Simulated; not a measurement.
# Re: a trial structure relaxed, part 2 of 2

Aim: relax Re from this start, beta-tin type (I4_1/amd, No. 141), and see where it ends.

DFT r2SCAN, scalar-relativistic, plane waves, PAW. The steps go on from the part before.

## (4) Relaxing cell and atoms

input.yaml

```yaml
crystal:
  lattice:
    - [-2.4962410931, 2.4962410931, 1.2995272625]
    - [2.4962410931, -2.4962410931, 1.2995272625]
    - [2.4962410931, 2.4962410931, -1.2995272625]
  atoms:
    - { symbol: Re, position: [0.0, 0.0, 0.0] }
    - { symbol: Re, position: [0.75, 0.25, 0.5] }
basis:
  ecutwfc: 500
kpoints:
  mp_grid: { grid: [24, 24, 24] }
hamiltonian:
  xc: r2scan
scf:
  occupations: { method: gaussian, width: 0.1 }
output:
  forces: true
  stress: true
  eigenvalues: true
relax:
  adjacent_minimum: "off"
  f_tol: 0.01
  max_steps: 80
  cell: { stress_tol: 0.05 }
```

What it wrote:

```text
Warning: RAYON_NUM_THREADS=1 ignored (pool sized by the plan → 1); use --threads N
Engine: dft, x86_64-unknown-linux-gnu
Pseudopotentials: kind: paw
Pseudopotential: Re, paw, valence charge 15, recommended cutoff 500 eV (meta_gga), Re.paw
Functional definition: r2SCAN
  parameter k0 = 0.174
  parameter k1 = 0.065
  parameter a1 = 4.9479
  exchange = r2scan_x(k0 = k0, k1 = k1, a1 = a1)
  correlation = r2scan_c
Crystal: 2 atoms, lattice volume = 32.391 Å³
Basis set: ecut = 500 eV, 829 PW (Γ), exchange–correlation on 120×120×120 points (64 copies of the dense FFT grid, shifted against one another)
Bands: 19, of which v1, the nominal top of the filled ones, is band 15 counted from 1 (14 counted from 0)
Symmetry: 16 space group operations
Space group: I41/amd (ITA 141), of the structure as read, at distance tolerance 3.2e-5 Å
k-points: 1063 of 13824
Non-local potential: Re, projectors of the file, l = 0: 3, l = 1: 2, l = 2: 2, l = 3: 1
PAW form: soft (Blöchl's): semilocal exchange-correlation on the pseudo side does not see the compensation charge
PAW frozen core: Re, regenerated for the run's functional (the file was generated under x = pbe(κ = 0.804, μ = 0.2195149727645171), c = pbe(β = 0.06672455060314922))
PAW one-centre angular grid: Re, 590 points (default); XC on 160 Gauss nodes
Initial density: superposition of atomic densities (neutral atoms: chi_scale 0, normalization atom), corrected by the library's trained network
Initial wavefunctions: pseudopotential atomic-orbital guess
Functional: x = r2scan, c = r2scan; τ floored in thin density (d = 2e-4 eV/Å³)
SCF iter   1: F=—  HF=-21759.459977 eV  |F-HF|=—  |Δ(HF+E_count)|=         —  Δρ=8.73e-3  dr2=1.01e-2  dr2_τ=1.37e-1  ethr=1.77e-3  ⟨swp⟩=5.2  Hψ=93246  notcnv=0
preconditioner: auto → none  [metal: Δε(μ)=0.002 eV  Ē_g=5.700 eV  σ=0.100 eV  W_gap=0.01  n_scr=8 (ndim 8)  ℏωp=24.4 eV  f_vac=0.000  D(μ)=1.86/eV (n_scr^D=16)  sad-step TF]
SCF iter   2: F=—  HF=-21759.501406 eV  |F-HF|=—  |Δ(HF+E_count)|=   4.14e-2  Δρ=5.48e-3  dr2=3.97e-3  dr2_τ=3.41e-4  ethr=3.38e-5  ⟨swp⟩=2.0  Hψ=36175  notcnv=0
SCF iter   3: F=—  HF=-21759.502803 eV  |F-HF|=—  |Δ(HF+E_count)|=   1.40e-3  Δρ=4.31e-4  dr2=2.52e-5  dr2_τ=1.44e-5  ethr=1.32e-5  ⟨swp⟩=2.0  Hψ=27604  notcnv=0  defer=1
SCF iter   4: F=—  HF=-21759.502827 eV  |F-HF|=—  |Δ(HF+E_count)|=   2.31e-5  Δρ=9.18e-5  dr2=8.59e-7  dr2_τ=1.84e-7  ethr=8.39e-8  ⟨swp⟩=2.1  Hψ=34254  notcnv=0
iter 5 did not close the SCF: its close was put off for the readings that it lacked (scf_convergence_deferred on its scf_iter line)
SCF iter   5: F=-21759.502829 eV  HF=-21759.502829 eV  |F-HF|=8.30e-9  |Δ(HF+E_count)|=   2.51e-6  Δρ=1.35e-5  dr2=3.89e-8  dr2_τ=1.42e-8  ethr=2.86e-9  ⟨swp⟩=2.1  Hψ=35397  notcnv=0
SCF iter   6: F=-21759.502829 eV  HF=-21759.502829 eV  |F-HF|=2.49e-9  |Δ(HF+E_count)|=   1.99e-8  Δρ=3.40e-6  dr2=1.87e-9  dr2_τ=5.16e-10  ethr=1.30e-10  ⟨swp⟩=2.3  Hψ=72312  notcnv=0
SCF 1 converged in 6 iterations: F = -21759.502829 eV  dr2 = 1.87e-9
relax step   1: F+E_penalty+E_count = -21759.50282913 eV  Δ(F+E_penalty+E_count) = +0.000e0 eV  max|allowed force component| = 3.469e-18 eV/Å  Δτ_max = 0.0000 Å  P = +0.395 GPa  Ω = 32.391 Å³  (6 SCF iters, dr2 threshold 1.00e-7 eV, accepted)
Crystal: 2 atoms, lattice volume = 32.531 Å³
Initial density: handed on by an earlier stage of this run
Initial wavefunctions: those handed on with the density
iter 1 solved again at ethr=1.41e-6 eV; its pass at ethr=3.10e-3 eV (dr2=4.23e-4 eV) is discarded
SCF iter   1: F=—  HF=-21759.500699 eV  |F-HF|=—  |Δ(HF+E_count)|=         —  Δρ=1.49e-3  dr2=7.07e-4  dr2_τ=5.56e-3  ethr=1.41e-6  ⟨swp⟩=3.0  Hψ=116545  notcnv=0
eigensolver tolerance schedule calibrated: the retry pair's looser diagonalisation under-reported the residual by θ = 0.40 (0.12/decade); ethr = c·dr2/N_el runs at the constant in force after the calibration composes with the one it found (an armed cap, an earlier calibration), c = 6.9e-2
preconditioner: auto → none  [metal: Δε(μ)=0.002 eV  Ē_g=5.685 eV  σ=0.100 eV  W_gap=0.01  n_scr=8 (ndim 8)  ℏωp=24.4 eV  f_vac=0.000  D(μ)=1.83/eV (n_scr^D=16)]
SCF iter   2: F=—  HF=-21759.503942 eV  |F-HF|=—  |Δ(HF+E_count)|=   3.24e-3  Δρ=5.48e-4  dr2=3.02e-5  dr2_τ=2.33e-5  ethr=1.41e-6  ⟨swp⟩=2.0  Hψ=34061  notcnv=0
SCF iter   3: F=—  HF=-21759.503960 eV  |F-HF|=—  |Δ(HF+E_count)|=   1.83e-5  Δρ=2.81e-4  dr2=7.26e-6  dr2_τ=7.50e-7  ethr=6.99e-8  ⟨swp⟩=2.1  Hψ=27342  notcnv=0
SCF iter   4: F=—  HF=-21759.503967 eV  |F-HF|=—  |Δ(HF+E_count)|=   6.68e-6  Δρ=3.89e-5  dr2=3.17e-7  dr2_τ=2.21e-7  ethr=1.68e-8  ⟨swp⟩=2.9  Hψ=36873  notcnv=0
SCF iter   5: F=-21759.503967 eV  HF=-21759.503967 eV  |F-HF|=4.90e-9  |Δ(HF+E_count)|=  5.82e-11  Δρ=6.64e-6  dr2=5.63e-9  dr2_τ=9.78e-10  ethr=4.63e-10  ⟨swp⟩=5.2  Hψ=83969  notcnv=0
SCF 2 converged in 5 iterations: F = -21759.503967 eV  dr2 = 5.63e-9
relax step   2: F+E_penalty+E_count = -21759.50396651 eV  Δ(F+E_penalty+E_count) = -1.137e-3 eV  max|allowed force component| = 1.041e-17 eV/Å  Δτ_max = 0.0000 Å  P = -0.777 GPa  Ω = 32.531 Å³  energy of the carried Pulay correction = -4.625e-5 eV  (5 SCF iters, dr2 threshold 2.00e-7 eV, accepted)
Crystal: 2 atoms, lattice volume = 32.417 Å³
iter 1 solved again at ethr=2.40e-8 eV; its pass at ethr=3.10e-3 eV (dr2=7.19e-6 eV) is discarded
SCF iter   1: F=—  HF=-21759.503579 eV  |F-HF|=—  |Δ(HF+E_count)|=         —  Δρ=2.06e-4  dr2=1.08e-5  dr2_τ=8.09e-4  ethr=2.40e-8  ⟨swp⟩=3.8  Hψ=122437  notcnv=0
preconditioner: auto → none  [metal: Δε(μ)=0.001 eV  Ē_g=5.712 eV  σ=0.100 eV  W_gap=0.01  n_scr=8 (ndim 8)  ℏωp=24.4 eV  f_vac=0.000  D(μ)=1.83/eV (n_scr^D=16)]
SCF iter   2: F=—  HF=-21759.504243 eV  |F-HF|=—  |Δ(HF+E_count)|=   6.64e-4  Δρ=1.21e-4  dr2=2.39e-6  dr2_τ=7.05e-7  ethr=2.40e-8  ⟨swp⟩=2.0  Hψ=36372  notcnv=0
SCF iter   3: F=—  HF=-21759.504244 eV  |F-HF|=—  |Δ(HF+E_count)|=   8.19e-7  Δρ=5.40e-5  dr2=3.03e-7  dr2_τ=8.35e-8  ethr=7.98e-9  ⟨swp⟩=2.0  Hψ=27612  notcnv=0
SCF iter   4: F=-21759.504245 eV  HF=-21759.504245 eV  |F-HF|=2.01e-8  |Δ(HF+E_count)|=   3.40e-7  Δρ=1.70e-5  dr2=3.64e-8  dr2_τ=1.44e-8  ethr=6.67e-10  ⟨swp⟩=4.4  Hψ=68932  notcnv=0
SCF 3 converged in 4 iterations: F = -21759.504245 eV  dr2 = 3.64e-8
relax step   3: F+E_penalty+E_count = -21759.50424463 eV  Δ(F+E_penalty+E_count) = -2.781e-4 eV  max|allowed force component| = 3.469e-18 eV/Å  Δτ_max = 0.0000 Å  P = +0.262 GPa  Ω = 32.417 Å³  energy of the carried Pulay correction = -1.190e-5 eV  (4 SCF iters, dr2 threshold 2.00e-7 eV, accepted)
Crystal: 2 atoms, lattice volume = 32.445 Å³
iter 1 solved again at ethr=7.24e-9 eV; its pass at ethr=3.10e-3 eV (dr2=2.17e-6 eV) is discarded
SCF iter   1: F=—  HF=-21759.504221 eV  |F-HF|=—  |Δ(HF+E_count)|=         —  Δρ=1.01e-4  dr2=3.14e-6  dr2_τ=6.13e-5  ethr=7.24e-9  ⟨swp⟩=3.0  Hψ=113737  notcnv=0
preconditioner: auto → none  [metal: Δε(μ)=0.002 eV  Ē_g=5.704 eV  σ=0.100 eV  W_gap=0.01  n_scr=8 (ndim 8)  ℏωp=24.4 eV  f_vac=0.000  D(μ)=1.83/eV (n_scr^D=16)]
SCF iter   2: F=-21759.504265 eV  HF=-21759.504265 eV  |F-HF|=1.07e-7  |Δ(HF+E_count)|=   4.41e-5  Δρ=3.91e-5  dr2=1.79e-7  dr2_τ=1.04e-7  ethr=6.67e-10  ⟨swp⟩=3.8  Hψ=94122  notcnv=0
SCF 4 converged in 2 iterations: F = -21759.504265 eV  dr2 = 1.79e-7
relax step   4: F+E_penalty+E_count = -21759.50426519 eV  Δ(F+E_penalty+E_count) = -2.056e-5 eV  max|allowed force component| = 2.776e-17 eV/Å  Δτ_max = 0.0000 Å  P = -0.008 GPa  Ω = 32.445 Å³  energy of the carried Pulay correction = -1.982e-5 eV  (2 SCF iters, dr2 threshold 2.00e-7 eV, accepted)
Initial wavefunctions: pseudopotential atomic-orbital guess (no wavefunctions were taken with the density)
iter 1 solved again at ethr=2.48e-8 eV; its pass at ethr=3.10e-3 eV (dr2=7.45e-6 eV) is discarded
SCF iter   1: F=—  HF=-21759.504286 eV  |F-HF|=—  |Δ(HF+E_count)|=         —  Δρ=3.87e-5  dr2=1.80e-7  dr2_τ=9.58e-8  ethr=2.48e-8  ⟨swp⟩=3.8  Hψ=149891  notcnv=0
SCF iter   2: F=—  HF=-21759.504286 eV  |F-HF|=—  |Δ(HF+E_count)|=   3.76e-7  Δρ=2.05e-5  dr2=3.84e-8  dr2_τ=7.23e-9  ethr=6.02e-10  ⟨swp⟩=2.0  Hψ=27573  notcnv=0
SCF iter   3: F=—  HF=-21759.504286 eV  |F-HF|=—  |Δ(HF+E_count)|=   4.37e-8  Δρ=4.81e-6  dr2=3.31e-9  dr2_τ=1.75e-9  ethr=1.28e-10  ⟨swp⟩=2.0  Hψ=27732  notcnv=0
SCF iter   4: F=—  HF=-21759.504286 eV  |F-HF|=—  |Δ(HF+E_count)|=   1.71e-9  Δρ=4.59e-7  dr2=2.19e-11  dr2_τ=9.02e-12  ethr=1.10e-11  ⟨swp⟩=2.2  Hψ=34056  notcnv=0
SCF iter   5: F=-21759.504286 eV  HF=-21759.504286 eV  |F-HF|=0.00e0  |Δ(HF+E_count)|=  4.37e-11  Δρ=6.49e-8  dr2=5.46e-13  dr2_τ=2.55e-13  ethr=1.00e-12  ⟨swp⟩=6.0  Hψ=87876  notcnv=0
SCF 5 converged in 5 iterations: F = -21759.504286 eV  dr2 = 5.46e-13
relax step   5: F+E_penalty+E_count = -21759.50428592 eV  Δ(F+E_penalty+E_count) = -2.073e-5 eV  max|allowed force component| = 3.469e-17 eV/Å  Δτ_max = 0.0000 Å  P = -0.008 GPa  Ω = 32.445 Å³  stress off target by 2.89e-2 GPa  SCF on the basis re-selected at this cell (its energy is not comparable with the rows above)  (5 SCF iters)
basis re-selected at this cell: Δ(F+E_penalty+E_count) = -2.073e-5 eV, ΔP = +0.001 GPa vs the last step (what re-selecting the basis moved, of the pressure what is left beyond the Pulay correction that the steps carried, after the strain that the cell walked since its last selection, with what the two solves' SCF thresholds leave and, on support functions, any second-order correction that the steps lacked; it is no measure of the basis error at this ecutwfc). This SCF's stress stands 2.89e-2 GPa from its target on what of the cell is left free (relax.cell.stress_tol is 5.00e-2 GPa) and its largest allowed force component is 3.47e-17 eV/Å (relax.f_tol is 1.00e-2 eV/Å): within both
SCF converged after 5 iterations
Free energy (F): -21759.504286 eV
Harris-Foulkes:  -21759.504286 eV  (|F-HF|=0.00e0)
Internal energy: -21759.495122 eV  (E = F + TS)
E sigma→0 (E₀):  -21759.499704 eV
Entropy (-TS):   -0.009164 eV (-4.582 meV/atom)
Fermi energy:    21.832957 eV
--- Per-component energies (eV) ---
  E_band       = -246.665504
  E_kinetic    = 1081.808482
  E_local      = -1768.798408  (includes V_loc(G=0)·N_el)
  E_nonlocal   = 102.742185
  E_hartree    = 632.926134
  E_xc         = -771.648428
  E_vxc        = -678.462651  (∫ρ·V_xc dr)
  E_paw        = -17379.530252  (= ΣΔE_a)
  E_vpaw       = -285.378487  (= ΣTr[D̂ρ^β])
  E_aug_tail   = -0.000070  (compensation charges beyond the density's cutoff)
  E_vtau       = 35.571177  (kinetic-family band-sum trace: ∫τ·v_τ [+ j·A + Jᵃ·Aᵃ] dr)
  E_ewald      = -3656.053023
  E_core_change = -0.941741  (= ΣΔE_core)
  E_smearing   = -0.009164  (= −TS)
  E_closure    = -0.000000  (closes the sum)
  Σ components = -21759.504286   (vs F -21759.504286, Δ=0.00e0)
--- Forces (eV/Å), atoms counted from 1 ---
  atom   1  Re    -0.00000000     0.00000000     0.00000000
  atom   2  Re     0.00000000    -0.00000000    -0.00000000
  max |Σ_I F_I| component: 1.39e-17 eV/Å
--- Stress (GPa, compression-positive) ---
        0.002715      -0.000000      -0.000000
       -0.000000       0.002715      -0.000000
       -0.000000       0.000000      -0.028861
  P = ⅓ Tr σ = -0.0078 GPa (-0.078 kbar)
--- Band table (eV; the first three rows and the last of 1063) ---
  k-point 0: bands = ["-60.4325", "-60.2321", "-22.1651", "-22.1651", "-21.1006", "-21.1006", "-21.0341", "-21.0230", "11.6948", "15.1662", "16.5311", "16.6231", "17.6126", "23.1755", "23.1755", "23.2039", "23.2039", "25.4900", "26.9639"]
  k-point 1: bands = ["-60.4317", "-60.2329", "-22.1613", "-22.1612", "-21.1124", "-21.1061", "-21.0271", "-21.0226", "11.7275", "15.1916", "16.5504", "16.6149", "17.6052", "23.1769", "23.1869", "23.2177", "23.2178", "25.4473", "26.3219"]
  k-point 2: bands = ["-60.4291", "-60.2355", "-22.1502", "-22.1495", "-21.1400", "-21.1225", "-21.0215", "-21.0138", "11.8249", "15.2667", "16.5916", "16.6083", "17.5840", "23.1764", "23.2186", "23.2567", "23.2590", "25.3211", "25.6146"]
  k-point 1062: bands = ["-60.3311", "-60.3311", "-22.3402", "-22.3402", "-21.0330", "-21.0330", "-20.9828", "-20.9828", "15.0926", "15.0926", "17.7686", "17.7686", "20.6208", "20.6208", "21.8035", "21.8035", "23.6192", "23.6192", "23.6711"]
--- Relaxed structure (4 steps of the walk, 4 accepted, 1 SCFs on fresh bases) ---
  F+E_penalty+E_count = -21759.50428592 eV   max|allowed force component| = 3.469e-17 eV/Å   (the final SCF, on the basis selected at the relaxed cell)
  cell:  # Å, volume = 32.4449 Å³
    - [-2.5041124365157654, 2.5041124365157654, 1.293536694611291]
    - [2.5041124365157654, -2.5041124365157654, 1.293536694611291]
    - [2.5041124365157654, 2.5041124365157654, -1.293536694611291]
  atoms:
    - { symbol: Re, position: [2.155195984141114e-72, 3.0137969709968475e-37, 3.0137969709968475e-37] }
    - { symbol: Re, position: [0.75, 0.25, 0.49999999999999994] }
```

It took 2.7 min on 1 thread of an x86-64 CPU, shared host; peak memory 1.1 GiB.

Relaxation path:

```
step  E - E(step 1) (eV/cell)  largest force component (eV/Å)  pressure (GPa)  volume (Å³)
   1                   0.0000                          0.0000            0.40        32.39
   2                  -0.0011                          0.0000           -0.78        32.53
   3                  -0.0014                          0.0000            0.26        32.42
   4                  -0.0014                          0.0000           -0.01        32.44
   5                  -0.0015                          0.0000           -0.01        32.44
```

Step 1 is the start. Step 5 repeats the geometry before it on a plane-wave basis chosen anew for that cell, so its energy need not be comparable with the rows above.

Lengths and angles in the start's conventional setting:

|  | before | after | change |
| --- | --- | --- | --- |
| a (Å) | 4.992 | 5.008 | +0.3 % |
| b (Å) | 4.992 | 5.008 | +0.3 % |
| c (Å) | 2.599 | 2.587 | -0.5 % |
| volume (Å³/atom) | 16.20 | 16.22 | +0.2 % |
| shortest distance (Å) | 2.579 | 2.586 | +0.3 % |
| space group (0.01 Å) | I4_1/amd | I4_1/amd | same |

Forces and stress were held to the start's 16 operations: a distortion of lower symmetry was not tested.

## (5) Results

This closing draws on all 2 parts. Changes of volume or cell count from the first structure of part 1.

```
           quantity                                                                      value
cell (conventional)  a = 5.008 Å, b = 5.008 Å, c = 2.587 Å, α = 90.00°, β = 90.00°, γ = 90.00°
        space group                                                         I4_1/amd (No. 141)
             volume                                                              16.22 Å³/atom
    gap on the mesh                                                               none (metal)
```

**Reading.** The space group stayed I4_1/amd, and from the first guess the volume went from 15.20 to 16.22 Å³/atom. The runs treat Re without spin-orbit coupling.
